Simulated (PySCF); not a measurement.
# C4H12N2Si: runs on many settings, part 2 of 2

PySCF 2.14.0. Atoms count from 0. The steps go on from the part before.

**4. Nuclear shieldings: CAM-B3LYP/pcSseg-1**

Job settings and geometry (Å):

```
{"job": {"kind": "nmr", "xc": "CAM-B3LYP", "basis": "pcSseg-1", "pop": false}, "charge": 0, "multiplicity": 1}
N      3.526838     0.404958     0.685146
Si     2.214458     0.109239    -0.389491
N      0.711282    -0.016205     0.450734
C     -0.508190    -0.446416    -0.159273
C     -1.461776     0.623601    -0.744089
C     -2.633083    -0.051606    -0.015417
C     -1.636429    -0.897926     0.790617
H      3.684018    -0.240134     1.441615
H      3.707476     1.344524     0.995206
H      2.428437    -1.203194    -0.995825
H      2.290665     1.207485    -1.361971
H      0.533930     0.637081     1.201876
H     -0.257418    -1.209526    -0.897512
H     -1.238102     1.617927    -0.360779
H     -1.526018     0.668542    -1.828828
H     -3.277756     0.606206     0.563983
H     -3.250318    -0.651603    -0.680398
H     -1.487417    -0.526563     1.803365
H     -1.830401    -1.967139     0.833465
```

Level: GIAO CAM-B3LYP/pcSseg-1 NMR shielding, non-relativistic, gas phase.

Output:

```text
coarse grid: 15536 points
cycle   1  E = -558.3656493674  dE =  9.559e-01  |g| = 5.453e-01  |ddm| = 3.862e+00
cycle   2  E = -558.3712716138  dE = -5.622e-03  |g| = 5.525e-01  |ddm| = 8.310e-01
cycle   3  E = -558.4328221054  dE = -6.155e-02  |g| = 4.433e-02  |ddm| = 4.224e-01
cycle   4  E = -558.4331954610  dE = -3.734e-04  |g| = 2.045e-02  |ddm| = 5.635e-02
cycle   5  E = -558.4332880236  dE = -9.256e-05  |g| = 5.642e-03  |ddm| = 2.041e-02
cycle   6  E = -558.4332950678  dE = -7.044e-06  |g| = 1.079e-03  |ddm| = 5.317e-03
final grid: 143208 points
cycle   7  E = -558.4840073940  dE = -2.974e-05  |g| = 5.222e-03  |ddm| = 1.575e-02
cycle   8  E = -558.4840071717  dE =  2.223e-07  |g| = 5.473e-03  |ddm| = 8.361e-03
cycle   9  E = -558.4840137082  dE = -6.536e-06  |g| = 2.955e-04  |ddm| = 3.885e-03
cycle  10  E = -558.4840137211  dE = -1.298e-08  |g| = 1.829e-04  |ddm| = 3.624e-04
cycle  11  E = -558.4840137281  dE = -6.999e-09  |g| = 4.191e-05  |ddm| = 1.849e-04
cycle  12  E = -558.4840137285  dE = -3.733e-10  |g| = 8.160e-06  |ddm| = 4.240e-05
converged SCF energy = -558.4840137285

GIAO shielding tensors (ppm)
atom      isotropic    diamagn.    paramagn.     s11        s22        s33       span
  0 N      250.518     318.246     -67.729    228.930    248.894    273.729     44.799
  1 Si     384.156     880.261    -496.104    343.647    392.199    416.623     72.976
  2 N      187.758     325.529    -137.771    147.467    181.806    234.002     86.535
  3 C      137.508     241.108    -103.600    110.908    148.085    153.532     42.623
  4 C      146.602     249.693    -103.091    121.504    140.742    177.561     56.058
  5 C      172.196     252.368     -80.172    161.958    172.946    181.685     19.726
  6 C      148.417     249.623    -101.206    125.365    141.532    178.353     52.988
  7 H       31.402      31.244       0.158     24.461     27.456     42.289     17.827
  8 H       31.178      30.873       0.305     24.692     26.949     41.892     17.199
  9 H       27.256      30.854      -3.598     23.300     26.335     32.135      8.835
 10 H       27.007      30.523      -3.516     22.745     26.158     32.118      9.373
 11 H       31.642      36.623      -4.981     24.277     33.517     37.131     12.855
 12 H       28.543      32.491      -3.948     24.675     29.704     31.251      6.576
 13 H       30.210      32.468      -2.258     27.285     29.825     33.519      6.234
 14 H       29.327      31.362      -2.036     26.053     27.488     34.440      8.387
 15 H       30.127      29.473       0.654     26.217     27.245     36.917     10.700
 16 H       30.172      29.891       0.281     27.112     27.273     36.131      9.020
 17 H       30.157      32.060      -1.903     27.235     29.479     33.758      6.523
 18 H       29.215      30.539      -1.324     26.115     26.767     34.764      8.649
```

Wall time 32 s (1 thread of Arm Neoverse V1, shared host); peak memory 0.97 GiB.

In short: δ C3 47.6, C4 37.6, C5 12.9, N2 81.6, H9 4.65, H12 3.23 ppm (means over like atoms).

**5. TDDFT and polarisability: BHandHLYP/6-31G**

Same as in step 4 but for these lines:

```diff
@@ -1,2 +1,2 @@
-{"job": {"kind": "nmr", "xc": "CAM-B3LYP", "basis": "pcSseg-1", "pop": false}, "charge": 0, "multiplicity": 1}
+{"job": {"kind": "uv", "xc": "BHandHLYP", "basis": "6-31G", "nstates": 25, "ntriplets": 0, "tda": false}, "charge": 0, "multiplicity": 1}
 N      3.526838     0.404958     0.685146
```

Method: TDDFT BHandHLYP/6-31G, vertical, gas phase, core orbitals frozen in the response.

Output:

```text
coarse grid: 15536 points
cycle   1  E = -558.3128035906  dE =  1.107e+00  |g| = 4.731e-01  |ddm| = 3.869e+00
cycle   2  E = -558.3294113595  dE = -1.661e-02  |g| = 4.219e-01  |ddm| = 8.414e-01
cycle   3  E = -558.3691974763  dE = -3.979e-02  |g| = 3.943e-02  |ddm| = 4.051e-01
cycle   4  E = -558.3695331989  dE = -3.357e-04  |g| = 1.699e-02  |ddm| = 5.968e-02
cycle   5  E = -558.3696094720  dE = -7.627e-05  |g| = 1.991e-03  |ddm| = 2.083e-02
cycle   6  E = -558.3696107849  dE = -1.313e-06  |g| = 6.775e-04  |ddm| = 4.370e-03
final grid: 143208 points
cycle   7  E = -558.3283333525  dE = -8.092e-06  |g| = 3.134e-03  |ddm| = 1.345e-02
cycle   8  E = -558.3283338822  dE = -5.297e-07  |g| = 2.950e-03  |ddm| = 6.497e-03
cycle   9  E = -558.3283359635  dE = -2.081e-06  |g| = 1.754e-04  |ddm| = 2.787e-03
cycle  10  E = -558.3283359711  dE = -7.567e-09  |g| = 1.023e-04  |ddm| = 3.102e-04
cycle  11  E = -558.3283359739  dE = -2.788e-09  |g| = 1.616e-05  |ddm| = 1.433e-04
cycle  12  E = -558.3283359740  dE = -9.584e-11  |g| = 5.420e-06  |ddm| = 3.166e-05
converged SCF energy = -558.3283359740

Static polarisability (au): isotropic 69.664, principal 63.219 64.965 80.807

Singlet excitations
state   eV       nm        f      main configurations
  1   7.0416    176.1   0.01762   H->L 0.86, H->L+1 0.10
  2   7.1820    172.6   0.01042   H->L+1 0.81, H->L 0.10
  3   7.3571    168.5   0.02993   H-1->L 0.86
  4   8.2237    150.8   0.00755   H->L+2 0.78
  5   8.7690    141.4   0.01732   H-1->L+1 0.47, H->L+3 0.38
  6   8.8543    140.0   0.06355   H->L+3 0.46, H-1->L+1 0.39
  7   9.3506    132.6   0.04848   H->L+4 0.55, H->L+6 0.16
  8   9.4190    131.6   0.01140   H-1->L+5 0.35, H-1->L+7 0.31, H-1->L+9 0.12
  9   9.6893    128.0   0.02806   H->L+5 0.64
 10   9.7154    127.6   0.00371   H-2->L 0.31, H-1->L+4 0.14, H->L+5 0.12
 11   9.8241    126.2   0.09495   H->L+6 0.48, H->L+4 0.17, H-2->L 0.11
 12   9.8979    125.3   0.02489   H-1->L+4 0.29, H-2->L+1 0.13, H-2->L 0.12
 13  10.0407    123.5   0.05333   H->L+8 0.22, H-3->L 0.20, H-5->L 0.10
 14  10.1123    122.6   0.10210   H-1->L+2 0.37, H-1->L+4 0.11, H-2->L+2 0.09
 15  10.2119    121.4   0.02836   H->L+8 0.38, H-5->L 0.17, H-3->L 0.13
 16  10.2853    120.5   0.03711   H-2->L+1 0.19, H-1->L+3 0.15, H-2->L 0.14
 17  10.3124    120.2   0.04279   H->L+9 0.20, H->L+7 0.16, H-2->L 0.11
 18  10.4037    119.2   0.07032   H-5->L 0.39, H-3->L+1 0.26, H-3->L 0.10
 19  10.5481    117.5   0.06311   H-1->L+4 0.17, H-1->L+7 0.15, H-2->L+2 0.09
 20  10.5931    117.0   0.00815   H-1->L+3 0.19, H-2->L+1 0.18, H-4->L 0.10
 21  10.6870    116.0   0.03046   H->L+9 0.20, H->L+7 0.19, H-4->L 0.14
 22  10.6956    115.9   0.01406   H-3->L+2 0.34, H->L+9 0.20, H->L+7 0.11
 23  10.7424    115.4   0.01274   H-4->L 0.28, H-4->L+1 0.12, H-3->L+1 0.08
 24  10.7963    114.8   0.06224   H-2->L+3 0.18, H-5->L+1 0.12, H-1->L+7 0.10
 25  10.8344    114.4   0.00579   H-3->L+2 0.27, H-3->L 0.12, H-2->L+2 0.10
```

It took 19 s on 1 thread of Arm Neoverse V1, shared host; peak memory 0.58 GiB.

Frontier orbitals and where they lie:

| orbital | eV | atoms |
| --- | --- | --- |
| HOMO−3 | -10.06 | C5 24 %, C6 22 %, C4 20 % |
| HOMO−2 | -9.80 | C3 20 %, C5 16 %, C6 15 % |
| HOMO−1 | -8.37 | N0 82 %, N2 7 % |
| HOMO | -7.41 | N2 65 %, C4 11 %, H10 7 % |
| LUMO | 2.27 | Si1 57 %, N0 19 %, H8 6 % |
| LUMO+1 | 2.92 | Si1 46 %, N2 17 %, H11 11 % |
| LUMO+2 | 3.78 | H12 11 %, H13 10 %, H17 10 % |

With each of the 25 states as a Gaussian band of 0.4 eV half-width at 1/e, the curve within the window shown has maxima at 171 nm (ε 2,100), 121 nm (ε 17,000) L/(mol cm). Beyond the last state computed it falls off for lack of states. The curve at chosen wavelengths:

nm, ε (L/mol/cm) and a bar:
```
      111       2596 #####
      114       8140 ###############
      117      13654 ########################
      121      16721 ##############################
      124      14907 ###########################
      127      10692 ###################
      130       6786 ############
      134       4303 ########
      137       3969 #######
      140       3726 #######
      143       2820 #####
      147       1340 ##
      150        697 #
      153        420 #
      156        373 
      160        673 #
      163       1147 ##
      166       1666 ###
      169       2016 ###
      173       2013 ###
      176       1701 ###
      179       1265 ##
      182        836 #
      186        406 #
      189        210 
      192         99
```

Ground-state properties from the same run:

| property | computed |
| --- | --- |
| dipole moment (D) | 1.92 |
| polarisability (Å³) | 10.32 |
| HOMO–LUMO gap (eV) | 9.69 |
| −ε(HOMO) (eV) | 7.41 |

**6. Shielding tensors: PBE0/pcSseg-1**

Same as in step 5 but for these lines:

```diff
@@ -1,2 +1,2 @@
-{"job": {"kind": "uv", "xc": "BHandHLYP", "basis": "6-31G", "nstates": 25, "ntriplets": 0, "tda": false}, "charge": 0, "multiplicity": 1}
+{"job": {"kind": "nmr", "xc": "PBE0", "basis": "pcSseg-1", "pop": true, "gauge": [2, 0, 0], "scf": {"max_cycle": 74}}, "charge": 0, "multiplicity": 1}
 N      3.526838     0.404958     0.685146
```

Level: common gauge origin PBE0/pcSseg-1 NMR shielding, non-relativistic, gas phase.

Output:

```text
final grid: 143208 points
cycle   1  E = -558.0993153102  dE =  7.734e-01  |g| = 5.694e-01  |ddm| = 3.872e+00
cycle   2  E = -558.0624157509  dE =  3.690e-02  |g| = 7.102e-01  |ddm| = 1.130e+00
cycle   3  E = -558.1739520468  dE = -1.115e-01  |g| = 5.035e-02  |ddm| = 6.726e-01
cycle   4  E = -558.1744263328  dE = -4.743e-04  |g| = 2.179e-02  |ddm| = 6.908e-02
cycle   5  E = -558.1745292645  dE = -1.029e-04  |g| = 7.121e-03  |ddm| = 2.449e-02
cycle   6  E = -558.1745399018  dE = -1.064e-05  |g| = 1.732e-03  |ddm| = 6.869e-03
cycle   7  E = -558.1745404958  dE = -5.940e-07  |g| = 4.229e-04  |ddm| = 1.726e-03
cycle   8  E = -558.1745405310  dE = -3.522e-08  |g| = 1.186e-04  |ddm| = 4.617e-04
cycle   9  E = -558.1745405340  dE = -2.969e-09  |g| = 2.638e-05  |ddm| = 1.416e-04
cycle  10  E = -558.1745405341  dE = -1.392e-10  |g| = 1.045e-05  |ddm| = 3.532e-05
converged SCF energy = -558.1745405341

GIAO shielding tensors (ppm)
atom      isotropic    diamagn.    paramagn.     s11        s22        s33       span
  0 N      236.278     413.661    -177.383    219.510    232.465    256.860     37.349
  1 Si     419.044    1037.848    -618.805    387.973    430.055    439.103     51.130
  2 N      222.908     557.050    -334.142    203.876    220.296    244.551     40.675
  3 C      176.654     493.710    -317.056    135.337    190.135    204.491     69.155
  4 C      164.746     376.860    -212.114    128.506    157.339    208.393     79.887
  5 C      156.263     206.922     -50.659    142.267    149.718    176.805     34.538
  6 C      158.605     339.417    -180.812    132.357    143.172    200.285     67.928
  7 H       33.595      39.028      -5.434     17.668     27.252     55.863     38.194
  8 H       26.551       7.228      19.323      9.356     15.249     55.048     45.692
  9 H       39.061     101.313     -62.252     25.157     33.483     58.542     33.386
 10 H       29.477      79.262     -49.785     11.677     24.381     52.373     40.696
 11 H       51.678     121.347     -69.669     26.637     50.235     78.163     51.526
 12 H       49.468     147.248     -97.780     17.343     50.604     80.457     63.115
 13 H       42.530     100.107     -57.577     10.560     41.752     75.277     64.717
 14 H       27.451       9.401      18.050     -4.164     20.917     65.601     69.765
 15 H       -2.093    -174.685     172.592    -35.513    -23.179     52.415     87.928
 16 H       -2.979    -180.346     177.367    -36.261    -24.102     51.427     87.688
 17 H       35.862      57.691     -21.829      3.385     33.244     70.957     67.572
 18 H       19.148     -44.872      64.020    -10.021      7.196     60.269     70.289
```

It took 17 s on 1 thread of Arm Neoverse V1, shared host; peak memory 0.79 GiB.

A normal end doesn't make this result sound: a common gauge origin replaces GIAOs, so the shieldings depend on where the origin lies. Its shieldings differ from those of step 3 (B3LYP/pcSseg-1) by up to 44 ppm (C3).

**7. Comparing the runs: NMR shifts**

Shifts (ppm) of some atoms, chosen among heavy atoms and hydrogens apart, means over like atoms, with basis size and wall time:

| run | C3 | C4 | C5 | H9 | H11 | N2 | Si1 | functions | time |
| --- | --- | --- | --- | --- | --- | --- | --- | --- | --- |
| B3LYP/pcSseg-1 | 49.3 | 38.9 | 14.1 | 4.71 | 0.19 | 85.5 | -47.5 | 186 | 27 s |
| CAM-B3LYP/pcSseg-1 | 47.6 | 37.6 | 12.9 | 4.65 | 0.14 | 81.6 | -43.3 | 186 | 32 s |

**8. Summary of results**

The summary covers parts 1 to 2.

```
                                                                quantity                                               value
                           largest coupling of the table (OPBE/pcSseg-0)   ¹J(Si,H) Si1–H9, -275.7 Hz (mean over like pairs)
¹³C shifts against TMS (B3LYP/pcSseg-1, means over atoms taken as alike)                                49.3, 38.9, 14.1 ppm
 ¹H shifts against TMS (B3LYP/pcSseg-1, means over atoms taken as alike)  4.71, 3.28, 2.56, 1.66, 1.61, 1.59, 0.47, 0.19 ppm
                                 ¹⁵N shifts against NH3 (B3LYP/pcSseg-1)                                      85.5, 19.6 ppm
                                ²⁹Si shifts against TMS (B3LYP/pcSseg-1)                                           -47.5 ppm
                                        lowest singlet (BHandHLYP/6-31G)                         7.04 eV (176 nm), f = 0.018
                                brightest single state of those computed                       state 14, 10.11 eV, f = 0.102
                                               range of the shift of Si1                                  -47.5 to -43.3 ppm
                                           property runs in this session     5, of which 0 failed and 1 gave unsound results
```

Single values in the summary come from the first sound run of each kind (OPBE/pcSseg-0; B3LYP/pcSseg-1; BHandHLYP/6-31G), which need not be the best level. Couplings across rotatable bonds belong to this one conformer; where others are populated, the observed values are averages. C3 (sp3 CH bonded to N) lies farthest downfield among carbon, at 49.3 ppm; deshielded by the electronegative neighbour. At B3LYP/pcSseg-1: The widest tensor belongs to N2: span 88 ppm, with a paramagnetic part of -145 ppm. At BHandHLYP/6-31G, states above −ε(HOMO) (7.41 eV) lie where TDDFT describes them poorly and they hang on the basis; the brightest is among them. The basis of BHandHLYP/6-31G has no diffuse functions, so Rydberg states are missing and the high states are unreliable. In ppm, Si1 moves most: its shift spreads over 4.2 ppm, from -47.5 (B3LYP/pcSseg-1) to -43.3 (CAM-B3LYP/pcSseg-1). Couplings from bases without tight functions are rough.
